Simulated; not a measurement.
# MgCd5: a trial structure relaxed, part 3 of 3

Aim: relax MgCd5 from this start, CaCu5 type (P6/mmm, No. 191), and see where it ends.

DFT PBE, scalar-relativistic, plane waves, PAW.

## (6) Relaxing again on a mesh for the new cell

The input, input.yaml:

```yaml
crystal:
  lattice:
    - [5.7450976381, 0.0, 0.0]
    - [-2.8725488191, 4.9754005018, 0.0]
    - [0.0, 0.0, 5.160041455]
  atoms:
    - { symbol: Mg, position: [0.0, 0.0, 0.0] }
    - { symbol: Cd, position: [0.3333333333, 0.6666666667, 0.0] }
    - { symbol: Cd, position: [0.6666666667, 0.3333333333, 0.0] }
    - { symbol: Cd, position: [0.5, 0.0, 0.5] }
    - { symbol: Cd, position: [0.5, 0.5, 0.5] }
    - { symbol: Cd, position: [0.0, 0.5, 0.5] }
basis:
  ecutwfc: 420
kpoints:
  mp_grid: { grid: [12, 12, 8] }
hamiltonian:
  xc: pbe
scf:
  occupations: { method: gaussian, width: 0.1 }
output:
  forces: true
  stress: true
  eigenvalues: true
  write_density: true
  write_potential: true
  elf: true
  volumetric_format: npy
relax:
  adjacent_minimum: "off"
  f_tol: 0.01
  max_steps: 80
  cell: { stress_tol: 0.05 }
```

Launch:

```sh
> dft run input.yaml --threads 1 --pin off --max-ram 2560MiB --backend cpu --events-out ev --progress --plain --runs-dir out
```

Standard output:

```text
Warning: RAYON_NUM_THREADS=1 ignored (pool sized by the plan → 1); use --threads N
Engine: dft, x86_64-unknown-linux-gnu
Pseudopotentials: kind: paw
Pseudopotential: Mg, paw, valence charge 10, recommended cutoff 420 eV (normal), Mg.paw
Pseudopotential: Cd, paw, valence charge 20, recommended cutoff 420 eV (normal), Cd.paw
Functional definition: PBE
  parameter kappa = 0.804
  parameter beta = 0.06672455060314922
  exchange = pbe_x(kappa = kappa, mu = beta*pi^2/3)
  correlation = pbe_c(beta = beta)
Crystal: 6 atoms, lattice volume = 147.495 Å³
Basis set: ecut = 420 eV, 2873 PW (Γ), exchange–correlation on 80×80×72 points (8 copies of the dense FFT grid, shifted against one another)
Bands: 66, of which v1, the nominal top of the filled ones, is band 55 counted from 1 (54 counted from 0)
Symmetry: 24 space group operations
Space group: P6/mmm (ITA 191), of the structure as read, at distance tolerance 5.3e-5 Å
k-points: 95 of 1152
Non-local potential: Mg, projectors of the file, l = 0: 3, l = 1: 2, l = 2: 1
Non-local potential: Cd, projectors of the file, l = 0: 3, l = 1: 2, l = 2: 2, l = 3: 1
PAW form: soft (Blöchl's): semilocal exchange-correlation on the pseudo side does not see the compensation charge
PAW one-centre angular grid: Mg, 110 points (default); XC on 64 Gauss nodes
PAW one-centre angular grid: Cd, 590 points (default); XC on 64 Gauss nodes
Initial density: superposition of atomic densities (neutral atoms: chi_scale 0, normalization atom), corrected by the library's trained network
Initial wavefunctions: pseudopotential atomic-orbital guess
Functional: x = pbe(κ = 0.804, μ = 0.2195149727645171), c = pbe(β = 0.06672455060314922)
SCF iter   1: F=—  HF=-43195.535060 eV  |F-HF|=—  |Δ(HF+E_count)|=         —  Δρ=9.69e-4  dr2=2.12e-3  ethr=1.77e-3  ⟨swp⟩=6.6  Hψ=21627  notcnv=0  defer=48
preconditioner: auto → LDOS  [metal: Δε(μ)=0.010 eV  Ē_g=11.787 eV  σ=0.100 eV  W_gap=0.05  n_scr=46 (ndim 8)  ℏωp=24.1 eV  f_vac=0.025  D(μ)=2.50/eV (n_scr^D=8)  β→1.0]
SCF iter   2: F=—  HF=-43195.536015 eV  |F-HF|=—  |Δ(HF+E_count)|=   9.54e-4  Δρ=6.65e-4  dr2=4.90e-4  ethr=1.93e-6  ⟨swp⟩=2.7  Hψ=11906  notcnv=0  defer=82
SCF iter   3: F=—  HF=-43195.535957 eV  |F-HF|=—  |Δ(HF+E_count)|=   5.81e-5  Δρ=4.76e-4  dr2=2.29e-4  ethr=4.45e-7  ⟨swp⟩=2.0  Hψ=11156  notcnv=0  defer=82
SCF iter   4: F=—  HF=-43195.535890 eV  |F-HF|=—  |Δ(HF+E_count)|=   6.70e-5  Δρ=1.85e-4  dr2=3.63e-5  ethr=2.08e-7  ⟨swp⟩=2.0  Hψ=8265  notcnv=0  defer=82
SCF iter   5: F=—  HF=-43195.535887 eV  |F-HF|=—  |Δ(HF+E_count)|=   3.10e-6  Δρ=4.61e-5  dr2=2.31e-6  ethr=3.30e-8  ⟨swp⟩=2.0  Hψ=8299  notcnv=0  defer=82
SCF iter   6: F=-43195.535886 eV  HF=-43195.535886 eV  |F-HF|=4.15e-8  |Δ(HF+E_count)|=   7.64e-7  Δρ=6.65e-6  dr2=4.98e-8  ethr=9.09e-11  ⟨swp⟩=11.6  Hψ=46902  notcnv=0
SCF 1 converged in 6 iterations: F = -43195.535886 eV  dr2 = 4.98e-8
relax step   1: F+E_penalty+E_count = -43195.53588594 eV  Δ(F+E_penalty+E_count) = +0.000e0 eV  max|allowed force component| = 1.850e-17 eV/Å  Δτ_max = 0.0000 Å  P = +0.025 GPa  Ω = 147.495 Å³  (6 SCF iters, dr2 threshold 1.00e-7 eV, accepted)
Crystal: 6 atoms, lattice volume = 147.582 Å³
Initial density: handed on by an earlier stage of this run
Initial wavefunctions: those handed on with the density
iter 1 solved again at ethr=8.53e-9 eV; its pass at ethr=3.10e-3 eV (dr2=9.38e-6 eV) is discarded
SCF iter   1: F=—  HF=-43195.535939 eV  |F-HF|=—  |Δ(HF+E_count)|=         —  Δρ=4.61e-5  dr2=4.69e-6  ethr=8.53e-9  ⟨swp⟩=2.2  Hψ=24576  notcnv=0
preconditioner: auto → LDOS  [metal: Δε(μ)=0.003 eV  Ē_g=11.780 eV  σ=0.100 eV  W_gap=0.02  n_scr=46 (ndim 8)  ℏωp=24.1 eV  f_vac=0.026  D(μ)=2.51/eV (n_scr^D=8)  β→1.0]
SCF iter   2: F=—  HF=-43195.535944 eV  |F-HF|=—  |Δ(HF+E_count)|=   5.13e-6  Δρ=3.88e-5  dr2=1.52e-6  ethr=4.26e-9  ⟨swp⟩=2.0  Hψ=10935  notcnv=0
SCF iter   3: F=—  HF=-43195.535944 eV  |F-HF|=—  |Δ(HF+E_count)|=   3.59e-7  Δρ=1.93e-5  dr2=4.23e-7  ethr=1.39e-9  ⟨swp⟩=2.0  Hψ=11496  notcnv=0
SCF iter   4: F=—  HF=-43195.535944 eV  |F-HF|=—  |Δ(HF+E_count)|=   1.12e-7  Δρ=6.86e-6  dr2=5.78e-8  ethr=3.84e-10  ⟨swp⟩=2.0  Hψ=8615  notcnv=0
SCF iter   5: F=-43195.535944 eV  HF=-43195.535944 eV  |F-HF|=1.83e-9  |Δ(HF+E_count)|=   1.62e-8  Δρ=1.35e-6  dr2=2.11e-9  ethr=9.03e-12  ⟨swp⟩=5.4  Hψ=34525  notcnv=0
SCF 2 converged in 5 iterations: F = -43195.535944 eV  dr2 = 2.11e-9
relax step   2: F+E_penalty+E_count = -43195.53594400 eV  Δ(F+E_penalty+E_count) = -5.807e-5 eV  max|allowed force component| = 1.812e-17 eV/Å  Δτ_max = 0.0000 Å  P = -0.004 GPa  Ω = 147.582 Å³  energy of the carried Pulay correction = -2.811e-5 eV  (5 SCF iters, dr2 threshold 9.94e-9 eV, accepted)
Crystal: 6 atoms, lattice volume = 147.490 Å³
iter 1 solved again at ethr=2.45e-8 eV; its pass at ethr=3.10e-3 eV (dr2=2.70e-5 eV) is discarded
SCF iter   1: F=—  HF=-43195.536005 eV  |F-HF|=—  |Δ(HF+E_count)|=         —  Δρ=7.26e-5  dr2=9.19e-6  ethr=2.45e-8  ⟨swp⟩=2.3  Hψ=24622  notcnv=0
preconditioner: auto → LDOS  [metal: Δε(μ)=0.002 eV  Ē_g=11.782 eV  σ=0.100 eV  W_gap=0.01  n_scr=46 (ndim 8)  ℏωp=24.1 eV  f_vac=0.026  D(μ)=2.52/eV (n_scr^D=20)  β→1.0]
SCF iter   2: F=—  HF=-43195.536015 eV  |F-HF|=—  |Δ(HF+E_count)|=   9.91e-6  Δρ=5.02e-5  dr2=2.60e-6  ethr=8.35e-9  ⟨swp⟩=2.0  Hψ=10079  notcnv=0
SCF iter   3: F=—  HF=-43195.536015 eV  |F-HF|=—  |Δ(HF+E_count)|=   2.16e-7  Δρ=3.22e-5  dr2=1.10e-6  ethr=2.36e-9  ⟨swp⟩=2.0  Hψ=11219  notcnv=0
SCF iter   4: F=—  HF=-43195.536015 eV  |F-HF|=—  |Δ(HF+E_count)|=   3.18e-7  Δρ=1.17e-5  dr2=1.58e-7  ethr=1.00e-9  ⟨swp⟩=2.0  Hψ=8543  notcnv=0
SCF iter   5: F=—  HF=-43195.536014 eV  |F-HF|=—  |Δ(HF+E_count)|=   4.73e-8  Δρ=2.94e-6  dr2=9.86e-9  ethr=1.43e-10  ⟨swp⟩=2.0  Hψ=9482  notcnv=0
SCF iter   6: F=—  HF=-43195.536014 eV  |F-HF|=—  |Δ(HF+E_count)|=   3.23e-9  Δρ=3.41e-7  dr2=1.44e-10  ethr=8.97e-12  ⟨swp⟩=2.1  Hψ=9809  notcnv=0
SCF iter   7: F=-43195.536014 eV  HF=-43195.536014 eV  |F-HF|=1.46e-11  |Δ(HF+E_count)|=  2.91e-11  Δρ=5.42e-8  dr2=3.42e-12  ethr=1.00e-12  ⟨swp⟩=5.9  Hψ=25332  notcnv=0
SCF 3 converged in 7 iterations: F = -43195.536014 eV  dr2 = 3.42e-12
relax step   3: F+E_penalty+E_count = -43195.53601446 eV  Δ(F+E_penalty+E_count) = -7.045e-5 eV  max|allowed force component| = 3.161e-17 eV/Å  Δτ_max = 0.0000 Å  P = +0.010 GPa  Ω = 147.490 Å³  energy of the carried Pulay correction = -3.046e-6 eV  (7 SCF iters, accepted)
Initial wavefunctions: pseudopotential atomic-orbital guess (no wavefunctions were taken with the density)
iter 1 solved again at ethr=2.13e-8 eV; its pass at ethr=3.10e-3 eV (dr2=2.34e-5 eV) is discarded
SCF iter   1: F=—  HF=-43195.536005 eV  |F-HF|=—  |Δ(HF+E_count)|=         —  Δρ=1.02e-5  dr2=8.88e-9  ethr=2.13e-8  ⟨swp⟩=3.6  Hψ=37760  notcnv=0
preconditioner: auto → LDOS  [metal: Δε(μ)=0.002 eV  Ē_g=11.783 eV  σ=0.100 eV  W_gap=0.01  n_scr=46 (ndim 8)  ℏωp=24.1 eV  f_vac=0.026  D(μ)=2.52/eV (n_scr^D=20)  β→1.0]
SCF iter   2: F=—  HF=-43195.536021 eV  |F-HF|=—  |Δ(HF+E_count)|=   1.60e-5  Δρ=6.44e-7  dr2=2.48e-10  ethr=8.07e-12  ⟨swp⟩=2.9  Hψ=12152  notcnv=0
SCF iter   3: F=-43195.536021 eV  HF=-43195.536021 eV  |F-HF|=1.46e-11  |Δ(HF+E_count)|=  2.18e-11  Δρ=1.58e-7  dr2=2.30e-11  ethr=1.00e-12  ⟨swp⟩=8.7  Hψ=32552  notcnv=0
SCF 4 converged in 3 iterations: F = -43195.536021 eV  dr2 = 2.30e-11
relax step   4: F+E_penalty+E_count = -43195.53602101 eV  Δ(F+E_penalty+E_count) = -6.557e-6 eV  max|allowed force component| = 3.624e-17 eV/Å  Δτ_max = 0.0000 Å  P = +0.010 GPa  Ω = 147.490 Å³  stress off target by 1.52e-2 GPa  SCF on the basis re-selected at this cell (its energy is not comparable with the rows above)  (3 SCF iters)
basis re-selected at this cell: Δ(F+E_penalty+E_count) = -6.557e-6 eV, ΔP = -0.000 GPa vs the last step (what re-selecting the basis moved, of the pressure what is left beyond the Pulay correction that the steps carried, after the strain that the cell walked since its last selection, with what the two solves' SCF thresholds leave and, on support functions, any second-order correction that the steps lacked; it is no measure of the basis error at this ecutwfc). This SCF's stress stands 1.52e-2 GPa from its target on what of the cell is left free (relax.cell.stress_tol is 5.00e-2 GPa) and its largest allowed force component is 3.62e-17 eV/Å (relax.f_tol is 1.00e-2 eV/Å): within both
SCF converged after 3 iterations
Free energy (F): -43195.536021 eV
Harris-Foulkes:  -43195.536021 eV  (|F-HF|=1.46e-11)
Internal energy: -43195.523412 eV  (E = F + TS)
E sigma→0 (E₀):  -43195.529716 eV
Entropy (-TS):   -0.012609 eV (-2.102 meV/atom)
Fermi energy:    11.328117 eV
--- Per-component energies (eV) ---
  E_band       = -2616.364397
  E_kinetic    = 2597.022240
  E_local      = -19234.269507  (includes V_loc(G=0)·N_el)
  E_nonlocal   = 255.373783
  E_hartree    = 8816.014406
  E_xc         = -913.174835
  E_vxc        = -1146.368304  (∫ρ·V_xc dr)
  E_paw        = -20702.757405  (= ΣΔE_a)
  E_vpaw       = -2720.152098  (= ΣTr[D̂ρ^β])
  E_aug_tail   = 0.000067  (compensation charges beyond the density's cutoff)
  E_ewald      = -14013.732161
  E_smearing   = -0.012609  (= −TS)
  E_closure    = 0.000000  (closes the sum)
  Σ components = -43195.536021   (vs F -43195.536021, Δ=0.00e0)
--- Forces (eV/Å), atoms counted from 1 ---
  atom   1  Mg     0.00000000     0.00000000     0.00000000
  atom   2  Cd    -0.00000000     0.00000000    -0.00000000
  atom   3  Cd     0.00000000    -0.00000000     0.00000000
  atom   4  Cd     0.00000000     0.00000000     0.00000000
  atom   5  Cd     0.00000000     0.00000000     0.00000000
  atom   6  Cd    -0.00000000     0.00000000     0.00000000
  max |Σ_I F_I| component: 4.63e-18 eV/Å
--- Stress (GPa, compression-positive) ---
        0.008011      -0.000000      -0.000000
       -0.000000       0.008011      -0.000000
       -0.000000      -0.000000       0.015225
  P = ⅓ Tr σ = 0.0104 GPa (0.104 kbar)
--- Band table (eV; the first three rows and the last of 95) ---
  k-point 0: bands = ["-91.8212", "-91.8159", "-91.8159", "-91.6809", "-91.6804", "-65.7473", "-52.9359", "-52.8877", "-52.8877", "-52.8602", "-52.8499", "-52.8499", "-52.8489", "-52.8489", "-52.8396", "-52.7400", "-52.7373", "-52.7264", "-52.7264", "-52.7206", "-52.7206", "-32.5189", "-32.4938", "-32.4938", "0.9377", "1.5390", "1.5390", "1.6284", "1.8272", "1.8272", "1.8970", "2.1947", "2.1947", "2.3052", "2.3052", "2.4054", "2.4160", "2.4927", "2.4927", "2.5215", "2.5215", "2.6331", "2.6635", "2.6635", "2.8445", "2.8445", "3.0125", "3.0125", "3.2487", "3.2878", "8.7080", "9.3589", "10.2049", "10.2098", "10.2098", "10.7743", "10.7743", "11.9903", "14.8684", "15.8039", "15.8039", "16.1123", "16.1982", "16.1982", "16.3159", "16.3159"]
  k-point 1: bands = ["-91.8212", "-91.8159", "-91.8159", "-91.6809", "-91.6804", "-65.7473", "-52.9360", "-52.8877", "-52.8877", "-52.8597", "-52.8500", "-52.8500", "-52.8489", "-52.8489", "-52.8396", "-52.7399", "-52.7378", "-52.7263", "-52.7263", "-52.7207", "-52.7207", "-32.5189", "-32.4938", "-32.4938", "0.9593", "1.5403", "1.5403", "1.5420", "1.8537", "1.8537", "1.9164", "2.0994", "2.0994", "2.3598", "2.3598", "2.3866", "2.4257", "2.4257", "2.5214", "2.5927", "2.5927", "2.6327", "2.6788", "2.6788", "2.8802", "2.8802", "2.9714", "2.9714", "3.2487", "3.3699", "8.2021", "8.7788", "10.2879", "10.2879", "10.8789", "10.8789", "11.4126", "12.1715", "14.0282", "14.8603", "14.8603", "15.2388", "15.2388", "15.6872", "17.3374", "17.8000"]
  k-point 2: bands = ["-91.8212", "-91.8159", "-91.8159", "-91.6809", "-91.6804", "-65.7473", "-52.9364", "-52.8876", "-52.8876", "-52.8585", "-52.8503", "-52.8503", "-52.8489", "-52.8489", "-52.8396", "-52.7395", "-52.7391", "-52.7260", "-52.7260", "-52.7207", "-52.7207", "-32.5189", "-32.4938", "-32.4938", "1.0122", "1.3865", "1.5411", "1.5411", "1.9228", "1.9228", "1.9640", "1.9806", "1.9806", "2.3363", "2.3745", "2.3745", "2.3901", "2.3901", "2.6318", "2.6542", "2.6542", "2.6989", "2.6989", "2.7228", "2.8672", "2.8672", "2.9760", "2.9760", "3.2487", "3.6310", "6.8819", "8.9832", "10.5229", "10.5229", "11.1828", "11.1828", "12.0349", "12.8954", "13.5542", "13.6490", "13.6490", "14.2748", "14.2748", "14.9432", "18.8412", "19.4248"]
  k-point 94: bands = ["-91.8185", "-91.8185", "-91.8159", "-91.6807", "-91.6807", "-65.7473", "-52.9060", "-52.9060", "-52.8712", "-52.8652", "-52.8537", "-52.8537", "-52.8508", "-52.8507", "-52.8507", "-52.7398", "-52.7398", "-52.7259", "-52.7232", "-52.7232", "-52.7204", "-32.5189", "-32.4938", "-32.4938", "1.6566", "1.6566", "1.7144", "1.8230", "1.8230", "1.8580", "1.9820", "2.0157", "2.0157", "2.2672", "2.2672", "2.2747", "2.2747", "2.4073", "2.5180", "2.5721", "2.5721", "2.5927", "2.6741", "2.7629", "2.7865", "2.7865", "2.8375", "2.8375", "2.8888", "6.3127", "6.3127", "7.0253", "7.0253", "8.4400", "8.7538", "14.1048", "14.1446", "14.1446", "14.2485", "14.2485", "14.5472", "18.6350", "18.6350", "19.2617", "19.3665", "19.3665"]
--- Relaxed structure (3 steps of the walk, 3 accepted, 1 SCFs on fresh bases) ---
  F+E_penalty+E_count = -43195.53602101 eV   max|allowed force component| = 3.624e-17 eV/Å   (the final SCF, on the basis selected at the relaxed cell)
  cell:  # Å, volume = 147.4896 Å³
    - [5.752669873935818, 2.8905539602367892e-11, -7.2956467360374665e-31]
    - [-2.8763349369929423, 4.981958250399391, -1.245395823339381e-19]
    - [-6.269691975690826e-33, -1.2916134236828336e-19, 5.146260051601365]
  atoms:
    - { symbol: Mg, position: [-6.930613360398257e-35, -6.458227569504296e-35, -2.5919391577231305e-37] }
    - { symbol: Cd, position: [0.3333333333333334, 0.6666666666666667, 1.1736135598609718e-34] }
    - { symbol: Cd, position: [0.6666666666666669, 0.3333333333333333, -1.1435209044799213e-34] }
    - { symbol: Cd, position: [0.5000000000000001, 4.141237603673459e-28, 0.5] }
    - { symbol: Cd, position: [0.5000000000000001, 0.5000000000000001, 0.5] }
    - { symbol: Cd, position: [6.4814544741863855e-21, 0.5000000000000001, 0.5] }
```

It took 1.7 min on 1 thread of Intel Xeon 6975P-C (Granite Rapids), shared host; peak memory 0.85 GiB.

Step by step:

```
step  energy from step 1 (eV/cell)  largest force component (eV/Å)  pressure (GPa)  volume (Å³)
   1                        0.0000                          0.0000            0.02       147.50
   2                       -0.0001                          0.0000            0.00       147.58
   3                       -0.0001                          0.0000            0.01       147.49
   4                       -0.0001                          0.0000            0.01       147.49
```

Step 1 is the start. Step 4 repeats the geometry before it on a plane-wave basis chosen anew for that cell, so its energy need not be comparable with the rows above.

|  | before | after | change |
| --- | --- | --- | --- |
| a (Å) | 5.745 | 5.753 | +0.1 % |
| b (Å) | 5.745 | 5.753 | +0.1 % |
| c (Å) | 5.160 | 5.146 | -0.3 % |
| volume (Å³/atom) | 24.58 | 24.58 | 0.0 % |
| shortest distance (Å) | 2.873 | 2.876 | +0.1 % |
| space group (0.01 Å) | P6/mmm | P6/mmm | same |

The run keeps the 24 symmetry operations of the start, so it could not have lowered the symmetry.

Density in a lattice plane of the grid's cell (edges 5.75 and 5.75 Å, at 0.000 of the third edge), which holds Mg and Cd.

Ten even steps from ' ' (0.08 e/Å³) to '@' (31.44 e/Å³):
```
++::                                        ::++
                                            ....
                                                
                  ....                          
              ..------..                        
            ..==****--..                        
          ..--**##++::                          
          ..--====::                            
          ........                              
                                                
                                ........        
                              ::====--..        
                            ::++##**--..        
                          ..--****==..          
                          ..------..            
                            ....                
                                                
  ....                                          
++++::                                        ::
@@**..                                      ..**
```
Columns run along the first of these edges and rows up along the second, over one cell in 24 and 20 even steps from the bottom left corner. Atoms in the plane (fractional): Mg at (1.00, 1.00), Cd at (0.33, 0.67), Cd at (0.67, 0.33).

ELF in the same plane.

Values, 12 rows by 12 columns:
```
0.40 0.12 0.27 0.33 0.22 0.19 0.19 0.22 0.33 0.27 0.09 0.42
0.05 0.27 0.33 0.21 0.27 0.35 0.27 0.21 0.33 0.28 0.05 0.09
0.37 0.33 0.21 0.36 0.60 0.60 0.35 0.21 0.32 0.38 0.28 0.27
0.31 0.22 0.27 0.60 0.90 0.60 0.28 0.22 0.31 0.32 0.33 0.33
0.24 0.19 0.35 0.60 0.60 0.35 0.19 0.24 0.22 0.21 0.21 0.22
0.22 0.19 0.27 0.35 0.28 0.19 0.21 0.19 0.28 0.35 0.27 0.19
0.24 0.22 0.21 0.21 0.22 0.24 0.19 0.35 0.60 0.60 0.35 0.19
0.31 0.33 0.33 0.32 0.31 0.22 0.28 0.60 0.90 0.60 0.27 0.22
0.37 0.27 0.28 0.38 0.32 0.21 0.35 0.60 0.60 0.36 0.21 0.33
0.05 0.09 0.05 0.28 0.33 0.21 0.27 0.35 0.27 0.21 0.33 0.27
0.40 0.42 0.09 0.27 0.33 0.22 0.19 0.19 0.22 0.33 0.27 0.12
0.18 0.40 0.05 0.37 0.31 0.24 0.22 0.24 0.31 0.37 0.05 0.40
```
Columns run along the first of these edges and rows up along the second, over one cell in 12 and 12 even steps from the bottom left corner. Atoms in the plane (fractional): Mg at (1.00, 1.00), Cd at (0.33, 0.67), Cd at (0.67, 0.33).

Both are smooth fields of the valence electrons: close to the nuclei they are not physical.

## (7) Results

What follows sums up all 3 parts. Changes of volume or cell count from the first structure of part 1.

Formation energies count from the elements, computed with the same settings in runs not shown here.

| quantity | value |
| --- | --- |
| cell | a = 5.753 Å, b = 5.753 Å, c = 5.146 Å, α = 90.00°, β = 90.00°, γ = 120.00° |
| space group | P6/mmm (No. 191) |
| volume | 24.58 Å³/atom |
| gap on the mesh | none (metal) |
| formation energy from the elements | +0.089 eV/atom |

**Reading.** The space group stayed P6/mmm, and from the first guess the volume went from 22.36 to 24.58 Å³/atom. The formation energy of +0.09 eV/atom is positive, so the elements lie lower than this structure; another structure of the compound can lie lower.
